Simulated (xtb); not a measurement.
# CH7ClSi2 (SMILES [SiH3]C[SiH2]Cl): GFN2-xTB

Aim: the vertical ionisation energy of CH7ClSi2 at GFN2-xTB, from 2 runs. 

The calculation is run with xtb 6.7.1.

14 further runs of the same task are left out: 14 set aside as unsound or not needed.

## Step 1: The molecule

CH7ClSi2: 11 atoms, total charge 0, spin state singlet. As SMILES, `[SiH3]C[SiH2]Cl`. Geometry: relaxed at PBE0-D4/def2-TZVP. This is one conformer, not always the lowest.

Bond lengths: Si1–C2 1.877 Å, C2–Si3 1.856 Å, Si3–Cl4 2.062 Å, Si1–H5 1.486 Å, Si1–H6 1.487 Å, Si1–H7 1.487 Å, C2–H8 1.095 Å, C2–H9 1.095 Å, Si3–H10 1.483 Å, Si3–H11 1.483 Å. Some angles: Si1–C2–Si3 114.4°, C2–Si3–Cl4 110.3°, Si1–C2–H8 108.8°, Si1–C2–H9 108.8°, Si3–C2–H8 108.7°, Si3–C2–H9 108.7°, C2–Si1–H5 110.5°, C2–Si1–H6 110.2°, C2–Si1–H7 110.2°, C2–Si3–H10 111.0°.

## Step 2: Energy and forces at GFN2-xTB

Input file mol.xyz:

```xyz
11

Si     1.00630     1.28560    -0.18290
C     -0.57040     0.28270    -0.35610
Si    -0.49980    -1.39740     0.42900
Cl    -2.28750    -2.38830     0.15870
H      0.85430     2.61070    -0.83880
H      1.32390     1.49760     1.25420
H      2.14330     0.56670    -0.81630
H     -1.39740     0.84430     0.09110
H     -0.79720     0.16270    -1.42080
H      0.56150    -2.22880    -0.18770
H     -0.27150    -1.29280     1.89020
```

On the command line:

```sh
xtb --json --grad --parallel 1 -- mol.xyz > xtb.out
```

Standard output:

```text
* xtb version 6.7.1
[...]
          :  # basis functions                  41          :
[...]
          :  # electrons                        26          :
[...]
          :  Hamiltonian                  GFN2-xTB          :
[...]
          :  net charge                          0          :
          :  unpaired electrons                  0          :
[...]
   *** convergence criteria satisfied after 16 iterations ***
[...]
         ::                     SUMMARY                     ::
         :::::::::::::::::::::::::::::::::::::::::::::::::::::
         :: total energy             -13.755290502783 Eh    ::
         :: gradient norm              0.040290757607 Eh/a0 ::
         :: HOMO-LUMO gap              5.642317619089 eV    ::
         ::.................................................::
         :: SCC energy               -13.861408335312 Eh    ::
         :: -> isotropic ES            0.032032314385 Eh    ::
         :: -> anisotropic ES          0.003853067954 Eh    ::
         :: -> anisotropic XC          0.004864804904 Eh    ::
         :: -> dispersion             -0.007759918299 Eh    ::
         :: repulsion energy           0.106117832529 Eh    ::
         :: add. restraining           0.000000000000 Eh    ::
         :: total charge               0.000000000000 e     ::
         :::::::::::::::::::::::::::::::::::::::::::::::::::::
[...]
        13        2.0000           -0.4071722             -11.0797 (HOMO)
        14                         -0.1998208              -5.4374 (LUMO)
[...]
     #   Z          covCN         q      C6AA      α(0)
     1  14 Si       3.692     0.454    98.365    18.997
     2   6 C        3.606    -0.253    26.281     7.408
     3  14 Si       3.588     0.503    98.200    19.044
     4  17 Cl       0.802    -0.283   108.057    15.902
     5   1 H        0.911    -0.098     5.485     3.663
     6   1 H        0.911    -0.110     5.921     3.806
     7   1 H        0.911    -0.110     5.919     3.806
     8   1 H        0.924     0.029     2.599     2.521
     9   1 H        0.924     0.029     2.599     2.521
    10   1 H        0.913    -0.081     4.950     3.480
    11   1 H        0.913    -0.081     4.950     3.480
[...]
     #   Z sym  total        # sym  WBO       # sym  WBO       # sym  WBO
 ---------------------------------------------------------------------------
     1  14 Si   3.609 --     2 C    0.903     6 H    0.897     7 H    0.897
                             5 H    0.893
     2   6 C    3.970 --     8 H    0.975     9 H    0.975     3 Si   0.934
                             1 Si   0.903
     3  14 Si   3.788 --     4 Cl   1.046     2 C    0.934    10 H    0.887
                            11 H    0.887
     4  17 Cl   1.156 --     3 Si   1.046
     5   1 H    0.990 --     1 Si   0.893
     6   1 H    0.988 --     1 Si   0.897
     7   1 H    0.988 --     1 Si   0.897
     8   1 H    0.999 --     2 C    0.975
     9   1 H    0.999 --     2 C    0.975
    10   1 H    0.993 --     3 Si   0.887
[...]
molecular dipole:
                 x           y           z       tot (Debye)
 q only:        0.841       0.601       0.066
   full:        0.525       0.528      -0.027       1.893
molecular quadrupole (traceless):
[...]
          | TOTAL ENERGY              -13.755290502783 Eh   |
          | GRADIENT NORM               0.040290757607 Eh/α |
          | HOMO-LUMO GAP               5.642317619089 eV   |
           -------------------------------------------------
[...]
```

Standard error:

```text
normal termination of xtb
```

Wall time 0.038 s (1 thread of Intel Xeon 6975P-C (Granite Rapids), shared host).

## Step 3: The doublet cation

Input file start.xyz:

```xyz
11

Si     1.00630     1.28560    -0.18290
C     -0.57040     0.28270    -0.35610
Si    -0.49980    -1.39740     0.42900
Cl    -2.28750    -2.38830     0.15870
H      0.85430     2.61070    -0.83880
H      1.32390     1.49760     1.25420
H      2.14330     0.56670    -0.81630
H     -1.39740     0.84430     0.09110
H     -0.79720     0.16270    -1.42080
H      0.56150    -2.22880    -0.18770
H     -0.27150    -1.29280     1.89020
```

On the command line:

```sh
xtb start.xyz --grad --json -c 1 --uhf 1 --gfn 2 > out.txt
```

Standard output, shortened:

```text
* xtb version 6.7.1
[...]
          :  # basis functions                  41          :
[...]
          :  # electrons                        25          :
[...]
          :  Hamiltonian                  GFN2-xTB          :
[...]
          :  net charge                          1          :
          :  unpaired electrons                  1          :
[...]
   *** convergence criteria satisfied after 24 iterations ***
[...]
         ::                     SUMMARY                     ::
         :::::::::::::::::::::::::::::::::::::::::::::::::::::
         :: total energy             -13.252742038501 Eh    ::
         :: gradient norm              0.073708302326 Eh/a0 ::
         :: HOMO-LUMO gap              5.719179378784 eV    ::
         ::.................................................::
         :: SCC energy               -13.358859871030 Eh    ::
         :: -> isotropic ES            0.115644036976 Eh    ::
         :: -> anisotropic ES         -0.008927232026 Eh    ::
         :: -> anisotropic XC          0.002154192857 Eh    ::
         :: -> dispersion             -0.006203390585 Eh    ::
         :: repulsion energy           0.106117832529 Eh    ::
         :: add. restraining           0.000000000000 Eh    ::
         :: total charge               1.000000000000 e     ::
         :::::::::::::::::::::::::::::::::::::::::::::::::::::
[...]
        13        1.1577           -0.5950014             -16.1908 (HOMO)
        14                         -0.3848254             -10.4716 (LUMO)
[...]
molecular dipole:
                 x           y           z       tot (Debye)
 q only:        0.329       0.042       0.108
   full:       -0.394      -0.191      -0.075       1.130
molecular quadrupole (traceless):
[...]
          | TOTAL ENERGY              -13.252742038501 Eh   |
          | GRADIENT NORM               0.073708302326 Eh/α |
          | HOMO-LUMO GAP               5.719179378784 eV   |
           -------------------------------------------------
[...]
```

Standard error:

```text
normal termination of xtb
```

It took 0.038 s on 1 thread of Intel Xeon 6975P-C (Granite Rapids), shared host.

## Step 4: What came out

Level: GFN2-xTB.

| quantity | value |
| --- | --- |
| singlet CH7ClSi2: total energy | -13.75529 Eh |
| singlet CH7ClSi2: dipole moment | 1.89 D |
| singlet CH7ClSi2: HOMO energy | -11.08 eV |
| singlet CH7ClSi2: LUMO energy | -5.44 eV |
| singlet CH7ClSi2: HOMO–LUMO gap | 5.64 eV |
| singlet CH7ClSi2: dispersion energy | -20.37 kJ/mol |
| singlet CH7ClSi2: largest force on an atom | 1.307 eV/Å |
| singlet CH7ClSi2: mean polarisability (D4 model) | 84.6 bohr³ |
| doublet cation: total energy | -13.25274 Eh |
| doublet cation: HOMO energy (partly filled) | -16.19 eV |
| doublet cation: LUMO energy | -10.47 eV |
| doublet cation: dispersion energy | -16.29 kJ/mol |
| doublet cation: largest force on an atom | 2.613 eV/Å |
| doublet cation: mean polarisability (D4 model) | 78.2 bohr³ |
| vertical ionisation energy (to the doublet cation) | 13.675 eV |

In words: Removing an electron at fixed nuclei costs 13.68 eV (315 kcal/mol). The largest force (singlet CH7ClSi2) is 1.31 eV/Å: the shape isn't a stationary point for this species at this level. xTB total energies overstate such differences by several eV unless an empirical shift is taken off; none is applied here. Mulliken charges (singlet CH7ClSi2) run from -0.28 on Cl4 to +0.50 on Si3.
